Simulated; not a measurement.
# Monolayer MoS2 (1H type, a generated structure) with one S vacancy in a 2 × 2 cell: relaxation and tunnelling images

The task: relax monolayer MoS2 (1H type, a generated structure) with one S vacancy in a 2 × 2 cell and compute the vacuum tail of its states by energy, as an STM tip samples it.

Method: DFT PBE+D3(BJ), scalar-relativistic, plane waves, PAW.

## Step 1: The structure to begin with

Symmetry: P-6m2, No. 187, hexagonal system. The conventional cell has a = 3.340 Å, b = 3.340 Å, c = 23.136 Å, α = 90.00°, β = 90.00°, γ = 120.00°. Around Mo (site symmetry -6m2) lie 6 S at 2.49 Å. Around S (site symmetry 3m) lie 3 Mo at 2.49 Å.

Coordinates:

```cif
data_structure
_symmetry_space_group_name_H-M 'P 1'
_symmetry_Int_Tables_number 1
_cell_length_a 3.3405
_cell_length_b 3.3405
_cell_length_c 23.1361
_cell_angle_alpha 90.000
_cell_angle_beta 90.000
_cell_angle_gamma 120.000
_cell_volume 223.58
loop_
_atom_site_label
_atom_site_type_symbol
_atom_site_fract_x
_atom_site_fract_y
_atom_site_fract_z
_atom_site_occupancy
Mo1 Mo 0.00000 0.00000 0.50000 1
S1 S 0.33333 0.66667 0.56778 1
S2 S 0.33333 0.66667 0.43222 1
```

Free-standing sheet.

## Step 2: Relaxing the sheet and its cell in the plane

File input.yaml:

```yaml
crystal:
  lattice:
    - [3.34047824, 0.0, 0.0]
    - [-1.67023912, 2.89293902, 0.0]
    - [0.0, 0.0, 23.1361135756]
  atoms:
    - { symbol: Mo, position: [0.0, 0.0, 0.5], spin: 1.0 }
    - { symbol: S, position: [0.33333333, 0.66666667, 0.5677752892] }
    - { symbol: S, position: [0.33333333, 0.66666667, 0.4322247108] }
basis:
  ecutwfc: 420.0
  fft_grid_basis: typed
kpoints:
  mp_grid: { grid: [12, 12, 1] }
hamiltonian:
  xc: pbe
  dispersion: d3bj
  pseudopotentials: { kind: paw }
scf:
  occupations: { method: gaussian, width: 0.05 }
output:
  forces: true
  eigenvalues: true
  populations: true
  stress: true
efield:
  axis: 3
  dipole_correction: true
  ramp_width: 0.04
magnetization:
  spin_polarized: true
relax:
  adjacent_minimum: "off"
  f_tol: 0.02
  max_steps: 60
  cell: { fix: [c, alpha, beta], stress_tol: 0.05 }
```

On the command line:

```console
> dft run input.yaml --threads 4 --pin off --max-ram 8847MiB --backend cpu --events-out ev --progress --plain --runs-dir out
```

The log of the run:

```text
Warning: RAYON_NUM_THREADS=4 ignored (pool sized by the plan → 4); use --threads N
Engine: dft, aarch64-unknown-linux-gnu
Pseudopotentials: kind: paw
Pseudopotential: Mo, paw, valence charge 14, recommended cutoff 420 eV (normal), Mo.paw
Pseudopotential: S, paw, valence charge 6, recommended cutoff 420 eV (normal), S.paw
Functional definition: PBE
  parameter kappa = 0.804
  parameter beta = 0.06672455060314922
  exchange = pbe_x(kappa = kappa, mu = beta*pi^2/3)
  correlation = pbe_c(beta = beta)
Crystal: 3 atoms, lattice volume = 223.583 Å³
Basis set: ecut = 420 eV, 4421 PW (Γ), exchange–correlation on 48×48×320 points (8 copies of the dense FFT grid, shifted against one another)
Bands: 18, of which v1, the nominal top of the filled ones, is band 13 counted from 1 (12 counted from 0)
Symmetry: 6 space group operations
k-points: 19 of 144 (time reversal used)
Non-local potential: Mo, projectors of the file, l = 0: 3, l = 1: 2, l = 2: 2, l = 3: 1
Non-local potential: S, projectors of the file, l = 0: 2, l = 1: 2, l = 2: 2
PAW form: soft (Blöchl's): semilocal exchange-correlation on the pseudo side does not see the compensation charge
PAW one-centre angular grid: Mo, 590 points (default); XC on 64 Gauss nodes
PAW one-centre angular grid: S, 110 points (default); XC on 64 Gauss nodes
Initial density: superposition of atomic densities (neutral atoms: chi_scale 0, normalization atom)
Starting moments: Σ|m| = 1 μB on 1 of 3 sites
Initial wavefunctions: pseudopotential atomic-orbital guess
Functional: x = pbe(κ = 0.804, μ = 0.2195149727645171), c = pbe(β = 0.06672455060314922)
SCF iter   1: F=—  HF=-6764.068974 eV  |F-HF|=—  |Δ(HF+E_count)|=         —  Δρ=2.39e-2 (↑2.39e-2 ↓1.56e-2)  dr2=4.73e0  dr2_m=1.18e-1  M=0.000 μB ∫|m|=0.535 μB  β_m=0.30  ethr=3.10e-3  p=0.000 e·Å  D=3.48e-14 V/Å  ΔV_dip=-0.00 eV  dr2_dipole=2.98e-8  V_vac-E_F(+/−)=5.73/5.73 eV  ⟨swp⟩=10.3  Hψ=4822  notcnv=0
Mixer restart at iter 1: flushing history
efield: sawtooth ramp at fractional position 0.9800 (placed from the atoms, in the widest stretch of the axis that holds none; the zero of the levels goes with the place), width 0.0400; the density the first Hamiltonian is built on has a dipole p = 0.000 e·Å; the dipole correction subtracts the counter field D = 3.48e-14 V/Å, which shifts the + side's vacuum level by -0.00 eV against the − side's; the planar-averaged density in the ramp window peaks in size at 1.6e-6 e/Å³
preconditioner: auto → none  [insulator: Δε(μ)=0.145 eV  Ē_g=8.727 eV  σ=0.050 eV  W_gap=0.96  n_scr=14 (ndim 8)  ℏωp=10.5 eV  f_vac=0.696  D(μ)=0.03/eV (n_scr^D=0)  ε∞_Penn≈2.5]
SCF iter   2: F=—  HF=-6763.419977 eV  |F-HF|=—  |Δ(HF+E_count)|=   6.49e-1  Δρ=8.98e-3 (↑8.98e-3 ↓8.49e-3)  dr2=5.76e-1  dr2_m=5.56e-2  M=0.004 μB ∫|m|=0.511 μB  β_m=0.30  ethr=3.10e-3  p=-0.000 e·Å  D=-6.59e-5 V/Å  ΔV_dip=0.00 eV  dr2_dipole=3.45e-7  V_vac-E_F(+/−)=6.18/6.18 eV  ⟨swp⟩=3.0  Hψ=1786  notcnv=0  defer=37  κ⁻¹=1.0e0(r=1)
SCF iter   3: F=—  HF=-6763.340937 eV  |F-HF|=—  |Δ(HF+E_count)|=   7.90e-2  Δρ=7.46e-3 (↑7.46e-3 ↓5.36e-3)  dr2=1.43e-1  dr2_m=3.53e-2  M=0.000 μB ∫|m|=0.437 μB  β_m=0.30  ethr=2.22e-3  p=0.000 e·Å  D=1.41e-4 V/Å  ΔV_dip=-0.00 eV  dr2_dipole=1.37e-6  V_vac-E_F(+/−)=5.48/5.48 eV  ⟨swp⟩=2.1  Hψ=1282  notcnv=0  defer=37  κ⁻¹=5.2e-2(r=2)
SCF iter   4: F=—  HF=-6763.421286 eV  |F-HF|=—  |Δ(HF+E_count)|=         —  Δρ=5.43e-3 (↑4.67e-3 ↓5.43e-3)  dr2=3.46e-2  dr2_m=3.83e-2  M=0.000 μB ∫|m|=0.111 μB  β_m=0.30  ethr=5.49e-4  p=-0.001 e·Å  D=-4.39e-4 V/Å  ΔV_dip=0.01 eV  dr2_dipole=6.16e-6  V_vac-E_F(+/−)=5.28/5.27 eV  ⟨swp⟩=2.0  Hψ=1095  notcnv=0  defer=37  κ⁻¹=5.2e-2(r=2)
SCF iter   5: F=—  HF=-6763.417346 eV  |F-HF|=—  |Δ(HF+E_count)|=   3.94e-3  Δρ=3.55e-3 (↑3.55e-3 ↓3.41e-3)  dr2=1.02e-2  dr2_m=1.96e-2  M=0.000 μB ∫|m|=0.084 μB  β_m=0.30  ethr=1.33e-4  p=0.001 e·Å  D=4.49e-4 V/Å  ΔV_dip=-0.01 eV  dr2_dipole=6.12e-6  V_vac-E_F(+/−)=5.23/5.24 eV  ⟨swp⟩=2.1  Hψ=939  notcnv=0  defer=37  κ⁻¹=1.3e-3(r=3)
SCF iter   6: F=—  HF=-6763.422288 eV  |F-HF|=—  |Δ(HF+E_count)|=   4.94e-3  Δρ=8.63e-4 (↑8.63e-4 ↓4.43e-4)  dr2=2.49e-3  dr2_m=7.44e-4  M=0.000 μB ∫|m|=0.025 μB  β_m=0.30  ethr=3.91e-5  p=-0.003 e·Å  D=-2.40e-3 V/Å  ΔV_dip=0.06 eV  dr2_dipole=1.86e-4  V_vac-E_F(+/−)=5.30/5.25 eV  ⟨swp⟩=2.3  Hψ=1236  notcnv=0  defer=37  κ⁻¹=1.5e-4(r=4)
SCF iter   7: F=—  HF=-6763.422169 eV  |F-HF|=—  |Δ(HF+E_count)|=   1.19e-4  Δρ=6.32e-4 (↑6.32e-4 ↓3.95e-4)  dr2=6.94e-4  dr2_m=4.52e-4  M=0.000 μB ∫|m|=0.021 μB  β_m=0.33  ethr=9.56e-6  p=0.001 e·Å  D=6.46e-4 V/Å  ΔV_dip=-0.01 eV  dr2_dipole=1.29e-5  V_vac-E_F(+/−)=5.28/5.30 eV  ⟨swp⟩=1.7  Hψ=905  notcnv=0  defer=37  κ⁻¹=1.2e-5(r=5)
SCF iter   8: F=—  HF=-6763.422108 eV  |F-HF|=—  |Δ(HF+E_count)|=   6.12e-5  Δρ=2.83e-4 (↑1.72e-4 ↓2.83e-4)  dr2=1.23e-3  dr2_m=1.43e-5  M=0.000 μB ∫|m|=0.005 μB  β_m=0.30  ethr=2.67e-6  p=-0.000 e·Å  D=-5.48e-5 V/Å  ΔV_dip=0.00 eV  dr2_dipole=1.01e-7  V_vac-E_F(+/−)=5.34/5.34 eV  ⟨swp⟩=3.1  Hψ=1388  notcnv=0  defer=38  κ⁻¹=1.1e-6(r=6)
SCF iter   9: F=—  HF=-6763.422086 eV  |F-HF|=—  |Δ(HF+E_count)|=   2.19e-5  Δρ=7.48e-5 (↑7.40e-5 ↓7.48e-5)  dr2=4.50e-5  dr2_m=4.42e-6  M=0.000 μB ∫|m|=0.002 μB  β_m=0.30  ethr=2.67e-6  p=0.000 e·Å  D=7.07e-6 V/Å  ΔV_dip=-0.00 eV  dr2_dipole=3.47e-10  V_vac-E_F(+/−)=5.30/5.30 eV  ⟨swp⟩=2.5  Hψ=1223  notcnv=0  defer=38  κ⁻¹=5.5e-7(r=7)
SCF iter  10: F=—  HF=-6763.422086 eV  |F-HF|=—  |Δ(HF+E_count)|=   9.96e-8  Δρ=6.95e-5 (↑6.95e-5 ↓3.26e-5)  dr2=5.29e-5  dr2_m=1.26e-6  M=0.000 μB ∫|m|=0.001 μB  β_m=0.35  ethr=1.73e-7  p=0.000 e·Å  D=7.81e-6 V/Å  ΔV_dip=-0.00 eV  dr2_dipole=1.01e-9  V_vac-E_F(+/−)=5.30/5.30 eV  ⟨swp⟩=2.3  Hψ=1011  notcnv=0  defer=38  κ⁻¹=1.6e-7(r=8)
SCF iter  11: F=—  HF=-6763.422082 eV  |F-HF|=—  |Δ(HF+E_count)|=   3.66e-6  Δρ=1.54e-5 (↑1.54e-5 ↓1.27e-5)  dr2=3.27e-6  dr2_m=1.11e-7  M=0.000 μB ∫|m|=0.000 μB  β_m=0.33  ethr=1.73e-7  p=-0.000 e·Å  D=-9.13e-7 V/Å  ΔV_dip=0.00 eV  dr2_dipole=9.27e-11  V_vac-E_F(+/−)=5.31/5.31 eV  ⟨swp⟩=2.2  Hψ=1045  notcnv=0  defer=38  κ⁻¹=2.2e-7(r=8)
SCF iter  12: F=—  HF=-6763.422083 eV  |F-HF|=—  |Δ(HF+E_count)|=   3.63e-7  Δρ=2.57e-6 (↑2.48e-6 ↓2.57e-6)  dr2=1.92e-8  dr2_m=8.38e-9  M=0.000 μB ∫|m|=0.000 μB  β_m=0.30  ethr=1.26e-8  p=0.000 e·Å  D=7.68e-7 V/Å  ΔV_dip=-0.00 eV  dr2_dipole=2.55e-11  V_vac-E_F(+/−)=5.31/5.31 eV  ⟨swp⟩=2.1  Hψ=992  notcnv=0  defer=38  κ⁻¹=1.1e-6(r=8)
SCF iter  13: F=—  HF=-6763.422083 eV  |F-HF|=—  |Δ(HF+E_count)|=   6.65e-9  Δρ=1.32e-6 (↑1.28e-6 ↓1.32e-6)  dr2=2.59e-9  dr2_m=1.96e-9  M=0.000 μB ∫|m|=0.000 μB  β_m=0.30  ethr=7.39e-11  p=-0.000 e·Å  D=-2.55e-7 V/Å  ΔV_dip=0.00 eV  dr2_dipole=1.03e-12  V_vac-E_F(+/−)=5.31/5.31 eV  ⟨swp⟩=3.2  Hψ=1484  notcnv=0  defer=38  κ⁻¹=4.6e-8(r=8)
SCF iter  14: F=—  HF=-6763.422083 eV  |F-HF|=—  |Δ(HF+E_count)|=   4.73e-9  Δρ=3.06e-7 (↑2.67e-7 ↓3.06e-7)  dr2=1.79e-10  dr2_m=1.48e-10  M=0.000 μB ∫|m|=0.000 μB  β_m=0.30  ethr=9.96e-12  p=0.000 e·Å  D=8.70e-8 V/Å  ΔV_dip=-0.00 eV  dr2_dipole=5.69e-14  V_vac-E_F(+/−)=5.31/5.31 eV  ⟨swp⟩=2.0  Hψ=1178  notcnv=0  defer=38  κ⁻¹=2.1e-7(r=8)
SCF iter  15: F=—  HF=-6763.422083 eV  |F-HF|=—  |Δ(HF+E_count)|=  2.30e-10  Δρ=1.79e-7 (↑1.79e-7 ↓1.72e-7)  dr2=6.65e-11  dr2_m=4.80e-11  M=0.000 μB ∫|m|=0.000 μB  β_m=0.30  ethr=1.00e-12  p=0.000 e·Å  D=1.62e-8 V/Å  ΔV_dip=-0.00 eV  dr2_dipole=2.19e-13  V_vac-E_F(+/−)=5.31/5.31 eV  ⟨swp⟩=10.1  Hψ=3027  notcnv=0  κ⁻¹=4.3e-9(r=8)
SCF iter  16: F=-6763.422083 eV  HF=-6763.422083 eV  |F-HF|=1.09e-11  |Δ(HF+E_count)|=  7.09e-11  Δρ=6.61e-8 (↑6.61e-8 ↓6.44e-8)  dr2=1.69e-11  dr2_m=6.55e-12  M=0.000 μB ∫|m|=0.000 μB  ethr=1.00e-12  p=0.000 e·Å  D=1.71e-7 V/Å  ΔV_dip=-0.00 eV  dr2_dipole=2.47e-12  V_vac-E_F(+/−)=5.31/5.31 eV  ⟨swp⟩=2.0  Hψ=1218  notcnv=0
WARN: the starting moments were not kept: the SCF closed with an absolute magnetisation of 3.8e-6 μB, where they sum to 1 μB in size (1 site). That is at most 0.1 of that sum. Measured as dr2_m measures the in/out step, that magnetisation stands 1.9e-12 eV from none, at or under the dr2_threshold of 1.0e-7 eV: it is no larger than a step whose dr2_m would equal this threshold. The system may hold no moment; this SCF shows only that its start led to no more than that. To try another start: raise the starting moments (crystal.atoms[].spin, magnetization.per_species, magnetization.initial_magnetization, or on a non-collinear deck that types none of these the spinor_matrix: blocks that start its atoms; where the total moment is fixed, keep their sum and leave initial_magnetization as it is; typed ones take the place of any that the run laid by itself, positive ones on a crystal's lanthanoids without a Hubbard term where scf.initial_density.shell_occupations: [] is typed) or, if the notice of its spin-set hold's release reads "site moments contracting" or "site moments show no strong build", lengthen the hold (scf.mixing.spin_hold: { on: { confirm: 4 } }). Each may lead to a state that holds a moment. A second SCF, from the converged charge density, with the starting moments and any scf.initial_density.shell_occupations laid on it anew, would have followed, and was not run: the deck does not ask for one (magnetization.retry_lost_moments is false, the default). To let it run, set magnetization.retry_lost_moments: true and run the deck again, where that key's refused combinations let it; where memory then withholds it, that run's warning says so.
SCF 1 converged in 16 iterations: F = -6763.422083 eV  dr2 = 1.69e-11
relax step   1: F+E_penalty+E_count = -6763.42208278 eV  Δ(F+E_penalty+E_count) = +0.000e0 eV  max|allowed force component| = 9.652e-1 eV/Å  Δτ_max = 0.0000 Å  P = -3.442 GPa  Ω = 223.583 Å³  fix = [c, alpha, beta]  reactions: c -2.171 GPa  (16 SCF iters, dr2 threshold 1.00e-7 eV, accepted)
[... 22 lines left out ...]
relax step   2: F+E_penalty+E_count = -6763.75864939 eV  Δ(F+E_penalty+E_count) = -3.366e-1 eV  max|allowed force component| = 1.882e-1 eV/Å  Δτ_max = 0.0183 Å  P = -0.097 GPa  Ω = 202.288 Å³  energy of the carried Pulay correction = +5.260e-4 eV  fix = [c, alpha, beta]  reactions: c +0.459 GPa  (12 SCF iters, dr2 threshold 3.00e-7 eV, accepted)
[... 18 lines left out ...]
relax step   3: F+E_penalty+E_count = -6763.76002569 eV  Δ(F+E_penalty+E_count) = -1.376e-3 eV  max|allowed force component| = 2.374e-1 eV/Å  Δτ_max = 0.0360 Å  P = -0.079 GPa  Ω = 197.210 Å³  energy of the carried Pulay correction = +6.593e-4 eV  fix = [c, alpha, beta]  reactions: c -0.615 GPa  (11 SCF iters, dr2 threshold 3.00e-7 eV, accepted)
[... 17 lines left out ...]
relax step   4: F+E_penalty+E_count = -6763.76556658 eV  Δ(F+E_penalty+E_count) = -5.541e-3 eV  max|allowed force component| = 4.578e-3 eV/Å  Δτ_max = 0.0185 Å  P = +0.009 GPa  Ω = 199.275 Å³  energy of the carried Pulay correction = +6.047e-4 eV  fix = [c, alpha, beta]  reactions: c +0.008 GPa  (10 SCF iters, dr2 threshold 3.00e-7 eV, accepted)
[... 17 lines left out ...]
relax step   5: F+E_penalty+E_count = -6763.76492047 eV  Δ(F+E_penalty+E_count) = +6.461e-4 eV  max|allowed force component| = 4.837e-3 eV/Å  Δτ_max = 0.0000 Å  P = +0.010 GPa  Ω = 199.275 Å³  fix = [c, alpha, beta]  reactions: c +0.010 GPa  stress off target by 1.05e-2 GPa on what of the cell is left free  SCF on the basis re-selected at this cell (its energy is not comparable with the rows above)  (11 SCF iters)
basis re-selected at this cell: Δ(F+E_penalty+E_count) = +6.461e-4 eV, ΔP = +0.001 GPa vs the last step (what re-selecting the basis moved, of the pressure what is left beyond the Pulay correction that the steps carried, after the strain that the cell walked since its last selection, with what the two solves' SCF thresholds leave and, on support functions, any second-order correction that the steps lacked; it is no measure of the basis error at this ecutwfc). This SCF's stress stands 1.05e-2 GPa from its target on what of the cell is left free (relax.cell.stress_tol is 5.00e-2 GPa) and its largest allowed force component is 4.84e-3 eV/Å (relax.f_tol is 2.00e-2 eV/Å): within both
SCF converged after 11 iterations
Stability not checked: this state was not tested for a lower state beside it, because the mixer in use, unlike msr1, does not test its closes by its own steps (another_mixer; see scf.mixing.algorithm and scf.lower_state_search)
Magnetization: 0.0000 μB (13.0000 up, 13.0000 down)
Absolute magnetization: 0.0000 μB (∫|ρ↑−ρ↓|, with the PAW one-centre terms)
Spin contamination: 0.0000 ħ² per cell (⟨S²⟩ above its minimum at these occupations)
Per-site moments (μB) at R_I (Å): [(-7.45582753054266e-9, 0.9910025164052078), (3.891778303033568e-9, 0.9910025164052078), (3.929649313368898e-9, 0.9910025187547519)]
Free energy (F): -6763.764920 eV
Harris-Foulkes:  -6763.764920 eV  (|F-HF|=1.46e-11)
Internal energy: -6763.764920 eV  (E = F + TS)
E sigma→0 (E₀):  -6763.764920 eV
Fermi energy:    -0.691859 eV
Dipole field:    D = 0.000000 V/Å  (p = 0.000000 e·Å, saw-weighted, corrected)
Work function:   Φ+ = 5.0315 eV   Φ− = 5.0315 eV
Levels:          The Fermi level and band energies are counted from a zero that moves with the ramp; work functions are not
--- Per-component energies (eV) ---
  E_band       = -463.009015
  E_kinetic    = 656.272369
  E_local      = -19819.922149  (includes V_loc(G=0)·N_el)
  E_nonlocal   = 199.141172
  E_hartree    = 9529.953389
  E_xc         = -378.549733
  E_vxc        = -405.038296  (∫ρ·V_xc dr)
  E_paw        = -4401.552634  (= ΣΔE_a)
  E_vpaw       = -153.368575  (= ΣTr[D̂ρ^β])
  E_aug_tail   = 0.000039  (compensation charges beyond the density's cutoff)
  E_efield     = 0.000000  (sawtooth field / dipole correction)
  E_vefield    = 0.000000  (∫n·V_field dr)
  E_ewald      = 7451.850851
  E_disp       = -0.958225  (pairwise vdW)
  E_smearing   = -0.000000  (= −TS)
  E_closure    = -0.000000  (closes the sum)
  Σ components = -6763.764920   (vs F -6763.764920, Δ=0.00e0)
--- Forces (eV/Å), atoms counted from 1 ---
  atom   1  Mo     0.00000000    -0.00000000    -0.00000018
  atom   2  S      0.00000000    -0.00000000     0.00483714
  atom   3  S      0.00000000    -0.00000000    -0.00483698
  max |Σ_I F_I| component: 3.28e-8 eV/Å
--- Stress (GPa, compression-positive) ---
        0.010506      -0.000000       0.000000
        0.000000       0.010506      -0.000000
        0.000000      -0.000000       0.009792
  P = ⅓ Tr σ = 0.0103 GPa (0.103 kbar)
--- Band table (eV; the first three rows and the last of 38) ---
  k-point 0 ↑: bands = ["-62.4151", "-36.5723", "-36.3311", "-36.3311", "-15.7519", "-14.4417", "-7.2623", "-4.1551", "-4.1551", "-3.4336", "-3.0293", "-3.0293", "-1.6624", "1.2599", "1.2599", "1.4966", "1.4966", "3.8334"]
  k-point 1 ↑: bands = ["-62.4122", "-36.5668", "-36.3592", "-36.3375", "-15.6455", "-14.3974", "-7.1411", "-4.3903", "-4.0439", "-3.8859", "-3.1981", "-2.7419", "-1.7056", "1.1211", "1.1996", "1.3772", "1.4428", "4.0109"]
  k-point 2 ↑: bands = ["-62.4045", "-36.5517", "-36.4353", "-36.3548", "-15.3428", "-14.2715", "-6.8368", "-4.9290", "-4.5358", "-3.7345", "-3.5948", "-2.6703", "-1.9193", "0.7284", "1.0618", "1.1017", "1.8588", "4.4310"]
  k-point 18 ↓: bands = ["-62.3675", "-36.6374", "-36.5914", "-36.4790", "-13.5125", "-13.4815", "-7.0658", "-6.2307", "-5.6983", "-5.1319", "-4.4985", "-3.7799", "-1.5807", "0.1970", "1.4559", "2.0371", "3.4251", "5.7158"]
--- Relaxed structure (4 steps of the walk, 4 accepted, 1 SCFs on fresh bases) ---
  F+E_penalty+E_count = -6763.76492047 eV   max|allowed force component| = 4.837e-3 eV/Å   (the final SCF, on the basis selected at the relaxed cell)
  cell:  # Å, volume = 199.2751 Å³
    - [3.153668579418493, -4.5226370539227704e-33, 9.459305386210812e-81]
    - [-1.5768342897092464, 2.7311571048931977, -1.9541450281184397e-80]
    - [6.551503943763293e-80, -1.1845650014988714e-79, 23.1361135756]
  atoms:
    - { symbol: Mo, position: [3.700743444851337e-17, 3.2895496894660034e-17, 0.5000000001257893] }
    - { symbol: S, position: [0.33333333333333337, 0.6666666666666666, 0.5677430445511025] }
    - { symbol: S, position: [0.33333333333333337, 0.6666666666666666, 0.43225695532310815] }
--- Löwdin populations: 3 sites ---
  site symbol       q [e]    m [muB]
     0     Mo     13.6782    -0.0000
     1      S      6.0586     0.0000
     2      S      6.0586     0.0000
  spilling = 0.007871 (of n_electrons = 26.000000)
```

It took 29 s on 4 threads of Arm Neoverse V1, shared host; peak memory 0.58 GiB.

Step by step:

```
step  E - E(step 1) (eV/cell)  largest force component (eV/Å)
   1                   0.0000                          0.9652
   2                  -0.3366                          0.1882
   3                  -0.3379                          0.2374
   4                  -0.3435                          0.0046
   5                  -0.3428                          0.0048
```

Step 1 is the start. Step 5 repeats the geometry before it on a plane-wave basis chosen anew for that cell, so its energy need not be comparable with the rows above.


|  | before | after | change |
| --- | --- | --- | --- |
| a (Å) | 3.340 | 3.154 | -5.6 % |
| b (Å) | 3.340 | 3.154 | -5.6 % |
| γ (°) | 120.00 | 120.00 | +0.0 % |
| thickness between outer atoms (Å) | 3.136 | 3.135 | -0.0 % |

A dipole layer in the vacuum cancels the field that periodic copies would set up if the slab's two faces differ.

From the log: gap on the mesh 1.78 eV.

## Step 3: The cell for the images

S vacancy before relaxation. Layers, bottom to top:

```
plane  atoms per cell  height over the lowest (Å)
    1              S4                        0.00
    2             Mo4                        1.57
    3              S3                        3.13
```

[end of part 1 of 3]
